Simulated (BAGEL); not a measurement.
**singlet CH4FOSi+: a chain of runs**

Aim: a single-point energy (singlet CH4FOSi+, HF/cc-pVDZ), then a single-point energy (doublet CH4FOSi, NEVPT2(3,3)/cc-pVDZ), then the energy (doublet CH4FOSi, CASPT2(3,3)/cc-pVDZ) of CH4FOSi. 

The results are computed with BAGEL 1.2.2.

3 further runs of the same task are left out: 3 set aside as unsound or not needed.

**1. The molecule**

CH4FOSi+: 8 atoms, total charge +1, spin state singlet. As SMILES of the parent species, `[CH2][SiH](O)F`. The C1–H6 distance was set to 1.737 Å, away from the relaxed value. That shape belongs to the parent species and isn't relaxed for this state. At this shape a bond of the SMILES string is far longer than usual.

Bond lengths: C1–Si2 1.832 Å, Si2–O3 1.633 Å, Si2–F4 1.599 Å, C1–H5 1.086 Å, Si2–H7 1.476 Å, O3–H8 0.958 Å. Angles: C1–Si2–O3 112.6°, C1–Si2–F4 106.6°, O3–Si2–F4 110.7°, C1–Si2–H7 114.2°, O3–Si2–H7 105.1°, F4–Si2–H7 107.6°, Si2–C1–H5 122.7°, Si2–O3–H8 118.2°. A long bond or contact: C1–H6 1.737 Å.

**2. A single-point energy at HF/cc-pVDZ (density fitting with svp-jkfit) (run 1)**

Contents of calc.json:

```json
{ "bagel" : [

{
  "title" : "molecule",
  "basis" : "cc-pvdz.json",
  "df_basis" : "svp-jkfit",
  "geometry" : [
    { "atom" : "C", "xyz" : [    -1.43623910,     1.51683781,    -0.42245583 ] },
    { "atom" : "Si", "xyz" : [     1.41006639,     0.05097725,    -1.73751624 ] },
    { "atom" : "O", "xyz" : [     3.27503710,    -1.08229151,     0.44492846 ] },
    { "atom" : "F", "xyz" : [     2.82018003,     2.18712366,    -3.34208270 ] },
    { "atom" : "H", "xyz" : [    -2.11351694,     3.35762002,    -1.02301080 ] },
    { "atom" : "H", "xyz" : [    -3.34046887,    -0.00642507,     1.77596461 ] },
    { "atom" : "H", "xyz" : [     0.90739924,    -2.09386190,    -3.44960811 ] },
    { "atom" : "H", "xyz" : [     3.65052568,    -0.03972960,     1.87752983 ] }
  ]
},

{
  "title" : "hf",
  "charge" : 1
},

{
  "title" : "print",
  "file" : "orbitals.molden",
  "orbitals" : true
}

]}
```

The basis set cc-pVDZ is read from a file made from the Basis Set Exchange's data (not shown).

Started as:

```console
BAGEL_NUM_THREADS=1 BAGEL calc.json > calc.out
```

The program printed:

```text
* using 1 threads per process

  ===============================================================
  ===============================================================

  *** Geometry ***

  { "atom" : "C", "xyz" : [     -1.436239,      1.516838,     -0.422456 ] },
  { "atom" : "Si", "xyz" : [      1.410066,      0.050977,     -1.737516 ] },
  { "atom" : "O", "xyz" : [      3.275037,     -1.082292,      0.444928 ] },
  { "atom" : "F", "xyz" : [      2.820180,      2.187124,     -3.342083 ] },
  { "atom" : "H", "xyz" : [     -2.113517,      3.357620,     -1.023011 ] },
  { "atom" : "H", "xyz" : [     -3.340469,     -0.006425,      1.775965 ] },
  { "atom" : "H", "xyz" : [      0.907399,     -2.093862,     -3.449608 ] },
  { "atom" : "H", "xyz" : [      3.650526,     -0.039730,      1.877530 ] },

  Number of auxiliary basis functions:      429

  Since a DF basis is specified, we compute 2- and 3-index integrals:
    o Being stored without compression. Storage requirement is 0.022 GB

  Number of basis functions:       80
  Number of electrons      :       41

    * METHOD: MOLECULE                             0.18

  *** RHF ***

  === Nuclear Repulsion ===
   171.8114391961

      * DIIS with orbital gradients will be used.

  === RHF iteration (cc-pvdz.json) ===
      0       -502.75373870          0.01938496           0.05
      1       -502.93315799          0.01403076           0.05
      2       -503.05296029          0.00148496           0.05
      3       -503.05512644          0.00037463           0.04
      4       -503.05525726          0.00017154           0.05
      5       -503.05528745          0.00008151           0.05
      6       -503.05529753          0.00004608           0.05
      7       -503.05530223          0.00002222           0.05
      8       -503.05530346          0.00000829           0.05
      9       -503.05530357          0.00000405           0.05
     10       -503.05530359          0.00000153           0.05
     11       -503.05530359          0.00000072           0.05
     12       -503.05530359          0.00000029           0.05
     13       -503.05530359          0.00000011           0.05
     14       -503.05530359          0.00000005           0.05
     15       -503.05530359          0.00000003           0.05
     16       -503.05530359          0.00000002           0.05
     17       -503.05530359          0.00000001           0.05
    * SCF iteration converged.

    * Permanent dipole moment:
           (    3.135377,    -0.590075,    -1.691576) a.u.

    * METHOD: HF                                   0.96

    * METHOD: PRINT                                0.02

  ===============================================================
```

Wall time 1.3 s (1 thread of Arm Neoverse V1, shared host); peak memory 0.14 GiB.

**3. Doublet neutral CH4FOSi: the energy at NEVPT2(3,3)/cc-pVDZ (density fitting with svp-jkfit) (run 2)**

Contents of job.json:

```json
{ "bagel": [

{
  "title": "molecule",
  "basis": "cc-pvdz.json",
  "df_basis": "svp-jkfit",
  "angstrom": false,
  "geometry": [
    { "atom": "C", "xyz": [    -1.43623910,     1.51683781,    -0.42245583 ] },
    { "atom": "Si", "xyz": [     1.41006639,     0.05097725,    -1.73751624 ] },
    { "atom": "O", "xyz": [     3.27503710,    -1.08229151,     0.44492846 ] },
    { "atom": "F", "xyz": [     2.82018003,     2.18712366,    -3.34208270 ] },
    { "atom": "H", "xyz": [    -2.11351694,     3.35762002,    -1.02301080 ] },
    { "atom": "H", "xyz": [    -3.34046887,    -0.00642507,     1.77596461 ] },
    { "atom": "H", "xyz": [     0.90739924,    -2.09386190,    -3.44960811 ] },
    { "atom": "H", "xyz": [     3.65052568,    -0.03972960,     1.87752983 ] }
  ]
},

{ "title": "hf", "charge": 1 },

{ "title": "casscf", "nstate": 1, "nact": 3, "nclosed": 19, "nspin": 1, "active": [17, 21, 22], "maxiter": 200, "natocc": true },

{
  "title": "nevpt2",
  "nstate": 1,
  "nact": 3,
  "nclosed": 19,
  "nspin": 1,
  "active": [17, 21, 22],
  "maxiter": 200,
  "natocc": true,
  "ncore": 8
},

{ "title": "print", "file": "orbitals.molden", "orbitals": true }

]}
```

The basis set cc-pVDZ is read from a file made from the Basis Set Exchange's data (not shown).

Started as:

```console
BAGEL_NUM_THREADS=1 BAGEL job.json > job.out
```

The program printed:

```text
* using 1 threads per process

  ===============================================================
  ===============================================================

  *** Geometry ***

  { "atom" : "C", "xyz" : [     -1.436239,      1.516838,     -0.422456 ] },
  { "atom" : "Si", "xyz" : [      1.410066,      0.050977,     -1.737516 ] },
  { "atom" : "O", "xyz" : [      3.275037,     -1.082292,      0.444928 ] },
  { "atom" : "F", "xyz" : [      2.820180,      2.187124,     -3.342083 ] },
  { "atom" : "H", "xyz" : [     -2.113517,      3.357620,     -1.023011 ] },
  { "atom" : "H", "xyz" : [     -3.340469,     -0.006425,      1.775965 ] },
  { "atom" : "H", "xyz" : [      0.907399,     -2.093862,     -3.449608 ] },
  { "atom" : "H", "xyz" : [      3.650526,     -0.039730,      1.877530 ] },

  Number of auxiliary basis functions:      429

  Since a DF basis is specified, we compute 2- and 3-index integrals:
    o Being stored without compression. Storage requirement is 0.022 GB

  Number of basis functions:       80
  Number of electrons      :       41

    * METHOD: MOLECULE                             0.18

  *** RHF ***

  === Nuclear Repulsion ===
   171.8114391961

      * DIIS with orbital gradients will be used.

  === RHF iteration (cc-pvdz.json) ===
      0       -502.75373870          0.01938496           0.05
      1       -502.93315799          0.01403076           0.05
      2       -503.05296029          0.00148496           0.04
      3       -503.05512644          0.00037463           0.04
      4       -503.05525726          0.00017154           0.05
      5       -503.05528745          0.00008151           0.05
      6       -503.05529753          0.00004608           0.04
      7       -503.05530223          0.00002222           0.05
      8       -503.05530346          0.00000829           0.05
      9       -503.05530357          0.00000405           0.05
     10       -503.05530359          0.00000153           0.05
     11       -503.05530359          0.00000072           0.05
     12       -503.05530359          0.00000029           0.05
     13       -503.05530359          0.00000011           0.05
     14       -503.05530359          0.00000005           0.05
     15       -503.05530359          0.00000003           0.04
     16       -503.05530359          0.00000002           0.05
     17       -503.05530359          0.00000001           0.05
    * SCF iteration converged.

    * Permanent dipole moment:
           (    3.135377,    -0.590075,    -1.691576) a.u.

    * METHOD: HF                                   0.97

  ---------------------------
      CASSCF calculation
  ---------------------------

    ==== Active orbitals : =====
         Orbital 17
         Orbital 21
         Orbital 22
    ============================

    * nstate   :      1
    * nclosed  :     19
    * nact     :      3
    * nvirt    :     58
  === CASSCF iteration (cc-pvdz.json) ===

    * Using the second-order algorithm

      0  0      -503.35753466     1.64e-02      0.02

      1  0      -503.42731122     2.43e-03      0.31

      2  0      -503.43635228     4.90e-04      0.28

      3  0      -503.43658795     1.10e-04      0.29

      4  0      -503.43659281     2.07e-05      0.28

      5  0      -503.43659295     4.32e-06      0.28

      6  0      -503.43659295     9.59e-07      0.28

      7  0      -503.43659295     2.18e-07      0.29

      8  0      -503.43659295     4.97e-08      0.26

      9  0      -503.43659295     1.14e-08      0.24

     10  0      -503.43659295     2.60e-09      0.20

    * Second-order optimization converged. *

     guess   0:   closed 1..                  open .1.

  === FCI iteration ===

      0  0      -503.39194200     5.58e-02      0.00
      1  0      -503.43617806     3.42e-03      0.00
      2  0      -503.43657763     9.04e-04      0.00
      3  0      -503.43659292     4.26e-05      0.00
      4  0      -503.43659295     6.49e-06      0.00
      5  0      -503.43659295     8.76e-07      0.00
      6  0      -503.43659295     1.44e-07      0.00
      7  0 *    -503.43659295     1.00e-15      0.00

     * ci vector, state   0, <S^2> = 0.7500
       2a.    -0.9620127997
       .a2    -0.2403948965
       aba     0.1056045559
       aab     0.0528025098
       baa     0.0528020461

    * METHOD: CASSCF                               2.86

    * freezing 8 orbitals

  === DF-NEVPT2 calculation ===

    * 3-index integral transformation done
    * assembly done

      NEVPT2 correlation energy:   -0.5624697932      0.17

          (+0)     -0.4867096966
          (+0)'    -0.0181048084
          (+1)     -0.0096289705
          (+1)'    -0.0003125202
          (+2)     -0.0003076927
          (-1)     -0.0348729525
          (-1)'    -0.0036085707
          (-2)     -0.0089245815

      NEVPT2 total energy:       -503.9990627441

    * METHOD: NEVPT2                               0.27

    * METHOD: PRINT                                0.02

  ===============================================================
```

It took 4.5 s on 1 thread of Arm Neoverse V1, shared host; peak memory 0.14 GiB.

**4. Doublet neutral CH4FOSi: a single-point energy at CASPT2(3,3)/cc-pVDZ (density fitting with svp-jkfit) (run 3)**

Contents of calc.json:

```json
{ "bagel": [

{
  "title": "molecule",
  "basis": "cc-pvdz.json",
  "df_basis": "svp-jkfit",
  "geometry": [
    { "atom": "C", "xyz": [ -1.43623910,  1.51683781, -0.42245583 ] },
    { "atom": "Si", "xyz": [  1.41006639,  0.05097725, -1.73751624 ] },
    { "atom": "O", "xyz": [  3.27503710, -1.08229151,  0.44492846 ] },
    { "atom": "F", "xyz": [  2.82018003,  2.18712366, -3.34208270 ] },
    { "atom": "H", "xyz": [ -2.11351694,  3.35762002, -1.02301080 ] },
    { "atom": "H", "xyz": [ -3.34046887, -0.00642507,  1.77596461 ] },
    { "atom": "H", "xyz": [  0.90739924, -2.09386190, -3.44960811 ] },
    { "atom": "H", "xyz": [  3.65052568, -0.03972960,  1.87752983 ] }
  ]
},
{
  "title": "hf",
  "charge": 1
},
{
  "title": "casscf",
  "nstate": 1,
  "nact": 3,
  "nclosed": 19,
  "nspin": 1,
  "active": [17, 21, 22],
  "maxiter": 200,
  "natocc": "true"
},
{
  "title": "print",
  "file": "orbitals.molden",
  "orbitals": "true"
},
{
  "title": "smith",
  "method": "caspt2",
  "ms": "true",
  "xms": "true",
  "sssr": "true",
  "shift": 0.2,
  "shift_imag": "true",
  "ncore": 8
}

]}
```

The basis set cc-pVDZ is read from a file made from the Basis Set Exchange's data (not shown).

Started as:

```console
BAGEL_NUM_THREADS=1 BAGEL calc.json > calc.out
```

The program printed:

```text
* using 1 threads per process

  ===============================================================
  ===============================================================

  *** Geometry ***

  { "atom" : "C", "xyz" : [     -1.436239,      1.516838,     -0.422456 ] },
  { "atom" : "Si", "xyz" : [      1.410066,      0.050977,     -1.737516 ] },
  { "atom" : "O", "xyz" : [      3.275037,     -1.082292,      0.444928 ] },
  { "atom" : "F", "xyz" : [      2.820180,      2.187124,     -3.342083 ] },
  { "atom" : "H", "xyz" : [     -2.113517,      3.357620,     -1.023011 ] },
  { "atom" : "H", "xyz" : [     -3.340469,     -0.006425,      1.775965 ] },
  { "atom" : "H", "xyz" : [      0.907399,     -2.093862,     -3.449608 ] },
  { "atom" : "H", "xyz" : [      3.650526,     -0.039730,      1.877530 ] },

  Number of auxiliary basis functions:      429

  Since a DF basis is specified, we compute 2- and 3-index integrals:
    o Being stored without compression. Storage requirement is 0.022 GB

  Number of basis functions:       80
  Number of electrons      :       41

    * METHOD: MOLECULE                             0.18

  *** RHF ***

  === Nuclear Repulsion ===
   171.8114391961

      * DIIS with orbital gradients will be used.

  === RHF iteration (cc-pvdz.json) ===
      0       -502.75373870          0.01938496           0.05
      1       -502.93315799          0.01403076           0.04
      2       -503.05296029          0.00148496           0.04
      3       -503.05512644          0.00037463           0.04
      4       -503.05525726          0.00017154           0.04
      5       -503.05528745          0.00008151           0.04
      6       -503.05529753          0.00004608           0.04
      7       -503.05530223          0.00002222           0.05
      8       -503.05530346          0.00000829           0.05
      9       -503.05530357          0.00000405           0.04
     10       -503.05530359          0.00000153           0.04
     11       -503.05530359          0.00000072           0.04
     12       -503.05530359          0.00000029           0.04
     13       -503.05530359          0.00000011           0.04
     14       -503.05530359          0.00000005           0.04
     15       -503.05530359          0.00000003           0.05
     16       -503.05530359          0.00000002           0.04
     17       -503.05530359          0.00000001           0.05
    * SCF iteration converged.

    * Permanent dipole moment:
           (    3.135377,    -0.590075,    -1.691576) a.u.

    * METHOD: HF                                   0.95

  ---------------------------
      CASSCF calculation
  ---------------------------

    ==== Active orbitals : =====
         Orbital 17
         Orbital 21
         Orbital 22
    ============================

    * nstate   :      1
    * nclosed  :     19
    * nact     :      3
    * nvirt    :     58
  === CASSCF iteration (cc-pvdz.json) ===

    * Using the second-order algorithm

      0  0      -503.35753466     1.64e-02      0.02

      1  0      -503.42731122     2.43e-03      0.31

      2  0      -503.43635228     4.90e-04      0.28

      3  0      -503.43658795     1.10e-04      0.28

      4  0      -503.43659281     2.07e-05      0.28

      5  0      -503.43659295     4.32e-06      0.27

      6  0      -503.43659295     9.59e-07      0.27

      7  0      -503.43659295     2.18e-07      0.28

      8  0      -503.43659295     4.97e-08      0.26

      9  0      -503.43659295     1.14e-08      0.24

     10  0      -503.43659295     2.60e-09      0.20

    * Second-order optimization converged. *

     guess   0:   closed 1..                  open .1.

  === FCI iteration ===

      0  0      -503.39194200     5.58e-02      0.00
      1  0      -503.43617806     3.42e-03      0.00
      2  0      -503.43657763     9.04e-04      0.00
      3  0      -503.43659292     4.26e-05      0.00
      4  0      -503.43659295     6.49e-06      0.00
      5  0      -503.43659295     8.76e-07      0.00
      6  0      -503.43659295     1.44e-07      0.00
      7  0 *    -503.43659295     1.00e-15      0.00

     * ci vector, state   0, <S^2> = 0.7500
       2a.    -0.9620127997
       .a2    -0.2403948965
       aba     0.1056045559
       aab     0.0528025098
       baa     0.0528020461

    * METHOD: CASSCF                               2.80

    * METHOD: PRINT                                0.02

  === SMITH program ===

    * freezing 8 orbitals

    * Approximate memory requirement for SMITH calulation per MPI process:
      o Storage requirement for T-amplitude, lambda, and residual is 0.02 GB
      o Storage requirement for MO integrals is 0.01 GB
    * Calculating and saving rdm4f

    * Zeroth order energy : state  0       -0.9544184855

    * CASPT2 iteration is performed using orthogonal basis

      -------------------------------------------  CASPT2 iteration  ---------------------------------------------------
       #      aibj      arbs      arbi      airj      risj      airs      arst      rist         Etot      error   time
      ------------------------------------------------------------------------------------------------------------------

       0  -0.48574  -0.01139  -0.03772  -0.01070  -0.00045  -0.01728  -0.00383  -0.00037   -0.5674831  0.0010873   0.09
       1  -0.48581  -0.01143  -0.03780  -0.01076  -0.00047  -0.01747  -0.00389  -0.00039   -0.5680226  0.0001531   0.08
       2  -0.48582  -0.01144  -0.03780  -0.01076  -0.00047  -0.01747  -0.00389  -0.00039   -0.5680352  0.0000259   0.08
       3  -0.48582  -0.01144  -0.03780  -0.01076  -0.00048  -0.01747  -0.00389  -0.00039   -0.5680355  0.0000045   0.08
       4  -0.48582  -0.01144  -0.03780  -0.01076  -0.00048  -0.01747  -0.00389  -0.00039   -0.5680355  0.0000007   0.09

      ------------------------------------------------------------------------------------------------------------------

    * CASPT2 energy : state  0     -504.0069396159
        w/o shift correction       -504.0046284699
        reference weight              0.8612387500

    * METHOD: SMITH                                0.62

  ===============================================================
```

Wall time 4.8 s (1 thread of Arm Neoverse V1, shared host); peak memory 0.17 GiB.

**5. Summary of results**

```
                                    quantity          value
             run 1, HF/cc-pVDZ: total energy  -503.05530 Eh
              run 1, HF/cc-pVDZ: HOMO energy      -19.22 eV
              run 1, HF/cc-pVDZ: LUMO energy       -7.45 eV
            run 1, HF/cc-pVDZ: HOMO–LUMO gap       11.77 eV
doublet neutral CH4FOSi, run 2: total energy  -503.99906 Eh
doublet neutral CH4FOSi, run 3: total energy  -504.00694 Eh
```
